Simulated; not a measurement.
# BF2H2N: molecular dynamics, part 2 of 2

The plan is to follow the molecule's vibrations and see whether its bonds hold. The start is relaxed first. Runs: 100 steps of 0.25 fs under a Langevin thermostat at 700 K; 100 steps of 1 fs at constant energy, with velocities drawn for 2000 K; 100 steps of 0.25 fs at constant energy, with velocities drawn for 50 K. SMILES of the start: NB(F)F.

RKS r2SCANh/def2-SVP. Earlier steps stand in the parts before.

**10. Snapshots as a file**

Positions (Å) and forces (eV/Å):

```xyz
6
time_fs=12.0 T=585 dE=0.7344
B     0.056   -0.056    0.018   -0.692    0.852    0.867
N    -0.057   -0.069    1.453    1.412    1.347   -0.709
H    -1.012    0.151    1.695   -0.210   -0.212    0.278
H     0.559    0.624    1.921   -0.247   -1.057   -0.191
F     1.268    0.158   -0.626   -2.849   -0.695    0.672
F    -1.234   -0.116   -0.505    2.587   -0.234   -0.917
6
time_fs=25.0 T=967 dE=0.5367
B     0.057   -0.018    0.029   -0.630    0.230   -0.498
N    -0.056   -0.057    1.381   -1.208    0.756    3.223
H    -1.036    0.088    1.712    1.189   -0.507   -0.459
H     0.522    0.495    1.981    0.934   -0.111    0.377
F     1.211    0.141   -0.606   -0.674   -0.153   -0.482
F    -1.175   -0.119   -0.482    0.389   -0.215   -2.162
6
time_fs=38.0 T=1704 dE=0.1563
B    -0.017    0.042    0.100    1.274   -0.515    0.724
N    -0.011    0.034    1.522    1.775    0.128   -1.570
H    -0.849   -0.239    1.967   -0.855   -0.325    0.872
H     0.879   -0.180    2.001   -1.035    0.321   -0.266
F     1.102    0.111   -0.625    0.258    0.269    0.469
F    -1.085   -0.138   -0.623   -1.416    0.122   -0.230
6
time_fs=50.0 T=314 dE=0.8749
B    -0.047    0.035    0.165   -0.400   -0.293   -1.554
N     0.062    0.096    1.643   -0.830   -1.783   -2.076
H    -0.681   -0.411    2.167    0.230    0.880   -0.640
H     0.868   -0.522    1.789    0.344    0.608    0.323
F     1.039    0.103   -0.619    0.754    0.247    1.349
F    -1.067   -0.144   -0.753   -0.099    0.341    2.597
6
time_fs=62.0 T=1285 dE=0.3698
B    -0.085   -0.009    0.119    1.568    0.193    0.415
N     0.092    0.049    1.526   -1.944   -0.552    0.289
H    -0.670   -0.105    2.194    0.385    0.130   -0.483
H     0.989   -0.164    1.952   -0.034    0.237   -0.433
F     1.043    0.114   -0.541    1.587    0.071   -0.649
F    -1.080   -0.130   -0.729   -1.563   -0.078    0.860
6
time_fs=75.0 T=1276 dE=0.3755
B    -0.016   -0.031    0.021   -1.269   -0.012    2.245
N     0.019   -0.041    1.445    0.979    0.609   -1.208
H    -0.795    0.182    1.988   -0.118    0.089    0.292
H     0.882    0.484    1.653   -0.739   -0.512    0.878
F     1.170    0.130   -0.508    0.429   -0.044   -1.625
F    -1.179   -0.118   -0.620    0.718   -0.130   -0.582
6
time_fs=88.0 T=714 dE=0.6685
B     0.011   -0.032    0.038    1.228    0.529   -1.446
N    -0.043   -0.054    1.415   -1.726    1.096    1.605
H    -1.016    0.193    1.692    0.833   -0.727   -0.033
H     0.531    0.572    1.956    0.846   -0.281    0.077
F     1.277    0.135   -0.573   -3.244   -0.513    0.466
F    -1.226   -0.117   -0.543    2.063   -0.103   -0.669
6
time_fs=100.0 T=1344 dE=0.3424
B     0.091    0.011    0.039   -2.888   -0.284    2.354
N    -0.122    0.034    1.449    2.381   -0.125    0.360
H    -1.017   -0.265    1.754   -1.051   -0.112    0.096
H     0.544   -0.087    2.225   -0.154    0.310   -0.971
F     1.192    0.110   -0.626    0.880    0.130   -0.630
F    -1.128   -0.122   -0.532    0.831    0.081   -1.210
```

Reading of run 2. The temperature starts at 2000 K and averages 1005 K in the second half, where it ranges from 311 to 1606 K. About half is expected from a start at a minimum: kinetic energy passes into potential energy until both shares match. The total energy strays from its start by at most 0.85 meV/atom, 1.0 % of the mean kinetic energy, so a step of 1 fs is short enough over this time. No bond forms or breaks.

**11. Run 3**

100 steps of 0.25 fs at constant energy, with velocities drawn for 50 K, starting from the last frame of an earlier run, with new velocities. H is given a mass of 10 u.

input.yaml reads:

```yaml
crystal:
  periodic: [false, false, false]
  atoms:
    - { symbol: B, position_ang: [0.090694, 0.010873, 0.03869] }
    - { symbol: "N", position_ang: [-0.12236, 0.03379, 1.448571] }
    - { symbol: H, position_ang: [-1.016851, -0.264606, 1.753547] }
    - { symbol: H, position_ang: [0.543652, -0.086886, 2.225034] }
    - { symbol: F, position_ang: [1.191859, 0.109599, -0.626485] }
    - { symbol: F, position_ang: [-1.128144, -0.122049, -0.532391] }
basis:
  gaussian: { orbitals: def2-SVP }
hamiltonian:
  xc: r2scanh
md:
  timestep: 0.25
  n_steps: 100
  ensemble: nve
  temperature: 50.0
  initial_velocities: maxwell_boltzmann
  seed: 267012
  masses: [{ species: H, mass: 10.0 }]
```

The run is started by

```sh
dft run input.yaml --threads 2 --pin off --max-ram 3072MiB --backend cpu --events-out ev --progress --plain --runs-dir out
```

Log (excerpt; [...] marks lines left out):

```text
Warning: RAYON_NUM_THREADS=2 ignored (pool sized by the plan → 2); use --threads N
[...]
Functional definition: r2SCANh
[...]
713 factors; integrals over basis functions are off by at most 3.6e-4 eV
[...]
mean field -7627.11816103 eV, -280.2914225715 hartree, gradient 1.7e-5 eV, S^2 0.000000; 0 other end points of the search recorded, 0 dependent functions left out
[...]
reference -7627.11816805 eV, -280.2914228294 hartree; 16, 16 occupied and 50, 50 virtual orbitals, 713 factors
md step     0: t =     0.00 fs  T =    50.0 K  F+E_penalty+E_count = -7627.11816103 eV  E_kin = 0.025852 eV  conserved = -7627.09230903 eV  (23 SCF iters)
[...]
md step    12: t =     3.00 fs  T =   190.5 K  F+E_penalty+E_count = -7627.19088750 eV  E_kin = 0.098490 eV  conserved = -7627.09239784 eV  (21 SCF iters)
[...]
md step    24: t =     6.00 fs  T =   290.2 K  F+E_penalty+E_count = -7627.24247882 eV  E_kin = 0.150053 eV  conserved = -7627.09242594 eV  (22 SCF iters)
[...]
md step    36: t =     9.00 fs  T =   228.4 K  F+E_penalty+E_count = -7627.21044292 eV  E_kin = 0.118092 eV  conserved = -7627.09235126 eV  (20 SCF iters)
[...]
md step    48: t =    12.00 fs  T =   264.2 K  F+E_penalty+E_count = -7627.22894092 eV  E_kin = 0.136601 eV  conserved = -7627.09234009 eV  (21 SCF iters)
md step    49: t =    12.25 fs  T =   276.3 K  F+E_penalty+E_count = -7627.23519687 eV  E_kin = 0.142852 eV  conserved = -7627.09234497 eV  (21 SCF iters)
```

**12. More of the same log: dynamics from the last frame of an earlier run**

The log, continued (excerpt; [...] marks lines left out):

```text
md step    50: t =    12.50 fs  T =   289.4 K  F+E_penalty+E_count = -7627.24199696 eV  E_kin = 0.149646 eV  conserved = -7627.09235064 eV  (21 SCF iters)
[...]
md step    62: t =    15.50 fs  T =   453.0 K  F+E_penalty+E_count = -7627.32667272 eV  E_kin = 0.234239 eV  conserved = -7627.09243370 eV  (21 SCF iters)
[...]
md step    74: t =    18.50 fs  T =   430.9 K  F+E_penalty+E_count = -7627.31521970 eV  E_kin = 0.222817 eV  conserved = -7627.09240309 eV  (21 SCF iters)
[...]
md step    86: t =    21.50 fs  T =   344.4 K  F+E_penalty+E_count = -7627.27039652 eV  E_kin = 0.178068 eV  conserved = -7627.09232802 eV  (20 SCF iters)
[...]
md step    98: t =    24.50 fs  T =   445.3 K  F+E_penalty+E_count = -7627.32264954 eV  E_kin = 0.230250 eV  conserved = -7627.09240001 eV  (21 SCF iters)
[...]
md step    99: t =    24.75 fs  T =   456.6 K  F+E_penalty+E_count = -7627.32849685 eV  E_kin = 0.236089 eV  conserved = -7627.09240791 eV  (21 SCF iters)
[...]
md step   100: t =    25.00 fs  T =   467.2 K  F+E_penalty+E_count = -7627.33397296 eV  E_kin = 0.241558 eV  conserved = -7627.09241522 eV  (24 SCF iters)
Total energy: -7627.33397995 eV, -280.2993537704 hartree
Atom 0 at     0.014464     0.000762     0.087861 Å, force    -1.694513    -0.277281     0.992284 eV/Å
Atom 1 at    -0.100431    -0.031062     1.487558 Å, force     0.237822    -0.065154    -0.357987 eV/Å
Atom 2 at    -1.044313    -0.258985     1.790400 Å, force     0.503150     0.152817     0.612076 eV/Å
Atom 3 at     0.689478    -0.008050     2.148827 Å, force    -0.996397    -0.108065    -0.515959 eV/Å
Atom 4 at     1.129386     0.098687    -0.544744 Å, force     1.813649     0.266061    -0.883935 eV/Å
Atom 5 at    -1.100766    -0.102025    -0.650140 Å, force     0.136288     0.031622     0.153522 eV/Å
Dipole moment:     0.014997    -0.053991     0.539921 e Å
```

It took 60 s on 2 threads of Intel Xeon 6975P-C (Granite Rapids), shared host; peak memory 0.15 GiB.

**13. The trajectory**

One step in 6; energies are changes from step 0:

```
time (fs)  T (K)  potential energy change (meV/atom)  total energy change (meV/atom)
      0.0     50                                 0.0                            0.00
      1.5     99                                -4.2                           -0.01
      3.0    190                               -12.1                           -0.01
      4.5    266                               -18.7                           -0.02
      6.0    290                               -20.7                           -0.02
      7.5    266                               -18.6                           -0.01
      9.0    228                               -15.4                           -0.01
     10.5    220                               -14.7                            0.00
     12.0    264                               -18.5                           -0.01
     13.5    349                               -25.8                           -0.01
     15.0    433                               -33.0                           -0.02
     16.5    473                               -36.4                           -0.02
     18.0    449                               -34.4                           -0.02
     19.5    390                               -29.3                           -0.01
     21.0    347                               -25.6                            0.00
     22.5    360                               -26.7                            0.00
     24.0    422                               -32.0                           -0.01
     25.0    467                               -36.0                           -0.02
```

time (fs), T (K) and a bar:
```
      0.0         50 
      1.0         76 ##
      2.2        143 #######
      3.2        206 ###########
      4.2        257 ###############
      5.5        289 #################
      6.5        286 #################
      7.5        266 ###############
      8.8        234 #############
      9.8        219 ############
     10.8        224 ############
     12.0        264 ###############
     13.0        318 ###################
     14.2        394 #########################
     15.2        444 ############################
     16.2        470 ##############################
     17.5        463 #############################
     18.5        431 ###########################
     19.5        390 ########################
     20.8        351 #####################
     21.8        346 #####################
     22.8        368 #######################
     24.0        422 ###########################
     25.0        467 ##############################
```

**14. Frames from the trajectory**

Extended XYZ, with forces in eV/Å:

```xyz
6
time_fs=3.0 T=190 dE=-0.0727
B     0.071    0.014    0.043   -1.260   -0.199    1.803
N    -0.118    0.032    1.449    1.654   -0.215    0.455
H    -1.023   -0.270    1.749   -0.601    0.026    0.084
H     0.551   -0.080    2.218   -0.095    0.263   -0.839
F     1.199    0.108   -0.625   -0.069    0.070   -0.127
F    -1.128   -0.121   -0.532    0.371    0.054   -1.376
6
time_fs=6.2 T=289 dE=-0.1236
B     0.039    0.015    0.064    1.110   -0.044    0.374
N    -0.104    0.028    1.453   -0.379   -0.436    0.543
H    -1.036   -0.276    1.746    0.402    0.338    0.005
H     0.559   -0.071    2.202    0.442    0.140   -0.174
F     1.206    0.106   -0.623   -1.354   -0.009    0.627
F    -1.125   -0.119   -0.538   -0.221    0.011   -1.374
6
time_fs=9.5 T=221 dE=-0.0883
B     0.016    0.016    0.088    2.261    0.011   -1.039
N    -0.092    0.021    1.461   -1.979   -0.504    0.344
H    -1.044   -0.278    1.742    1.003    0.487    0.084
H     0.572   -0.059    2.185    1.023    0.020    0.604
F     1.207    0.104   -0.618   -1.972   -0.033    1.069
F    -1.124   -0.117   -0.551   -0.337    0.018   -1.063
6
time_fs=12.5 T=289 dE=-0.1238
B     0.013    0.017    0.103    1.848   -0.062   -1.712
N    -0.092    0.012    1.470   -1.879   -0.369    0.074
H    -1.044   -0.276    1.740    0.803    0.373    0.330
H     0.592   -0.049    2.174    0.978   -0.018    0.761
F     1.198    0.102   -0.608   -1.824   -0.002    1.101
F    -1.124   -0.115   -0.569    0.074    0.076   -0.554
6
time_fs=15.5 T=453 dE=-0.2085
B     0.025    0.017    0.104    0.370   -0.217   -1.297
N    -0.103    0.000    1.480   -0.123   -0.037   -0.296
H    -1.037   -0.271    1.740   -0.098    0.058    0.699
H     0.620   -0.038    2.169    0.214   -0.018    0.269
F     1.181    0.100   -0.594   -0.978    0.074    0.708
F    -1.124   -0.113   -0.589    0.615    0.140   -0.083
6
time_fs=18.8 T=421 dE=-0.1918
B     0.039    0.015    0.095   -1.748   -0.402    0.119
N    -0.116   -0.013    1.488    2.056    0.347   -0.838
H    -1.030   -0.265    1.747   -1.103   -0.257    1.047
H     0.652   -0.028    2.166   -0.772   -0.050   -0.357
F     1.158    0.098   -0.575    0.623    0.197   -0.175
F    -1.120   -0.110   -0.611    0.945    0.166    0.205
6
time_fs=22.0 T=349 dE=-0.1545
B     0.038    0.009    0.086   -2.867   -0.459    1.220
N    -0.114   -0.023    1.491    2.126    0.309   -0.917
H    -1.034   -0.261    1.765   -0.794   -0.176    0.997
H     0.677   -0.017    2.160   -1.210   -0.095   -0.618
F     1.139    0.098   -0.557    1.964    0.294   -0.951
F    -1.112   -0.106   -0.632    0.781    0.126    0.269
6
time_fs=25.0 T=467 dE=-0.2158
B     0.015    0.001    0.088   -1.694   -0.277    0.992
N    -0.100   -0.031    1.488    0.238   -0.065   -0.358
H    -1.044   -0.259    1.790    0.503    0.153    0.612
H     0.690   -0.008    2.149   -0.996   -0.108   -0.516
F     1.129    0.099   -0.545    1.814    0.266   -0.884
F    -1.101   -0.102   -0.650    0.136    0.032    0.153
```

On run 3: The temperature starts at 50 K and averages 401 K in the second half, where it ranges from 289 to 473 K; the start was no minimum (force components up to 2.9 eV/Å), and the potential energy that it sheds (30 meV/atom) turns into motion, which in so few atoms is no thermal temperature. The total energy strays from its start by at most 0.02 meV/atom, under 0.1 % of the mean kinetic energy, so a step of 0.25 fs is short enough over this time. The bonds all hold.

**15. Summary of results**

What follows sums up all 2 parts.

| quantity | value |
| --- | --- |
| relaxation of the start | 5 moves, 0.588 eV lower |
| run 1: length | 100 steps of 0.25 fs |
| run 1: temperature, first and last step | 583 and 777 K |
| run 1: temperature, second half | mean 585 K, from 418 to 837 K |
| run 1: potential energy, second half | +27 meV/atom from this run's first step |
| run 1: bonds formed or broken | 0 |
| run 2: length | 100 steps of 1 fs |
| run 2: temperature, first and last step | 2000 and 1344 K |
| run 2: temperature, second half | mean 1005 K, from 311 to 1606 K |
| run 2: potential energy, second half | +86 meV/atom from this run's first step |
| run 2: largest change of the total energy | 0.85 meV/atom |
| run 2: bonds formed or broken | 0 |
| run 3: length | 100 steps of 0.25 fs |
| run 3: temperature, first and last step | 50 and 467 K |
| run 3: temperature, second half | mean 401 K, from 289 to 473 K |
| run 3: potential energy, second half | -30 meV/atom from this run's first step |
| run 3: largest change of the total energy | 0.02 meV/atom |
| run 3: bonds formed or broken | 0 |

**Reading.** Mean temperatures of the second halves: 585 K, 1005 K, 401 K. No bond formed or broke in any run. A run of 25 fs with 6 atoms shows the motion but fixes no equilibrium value.
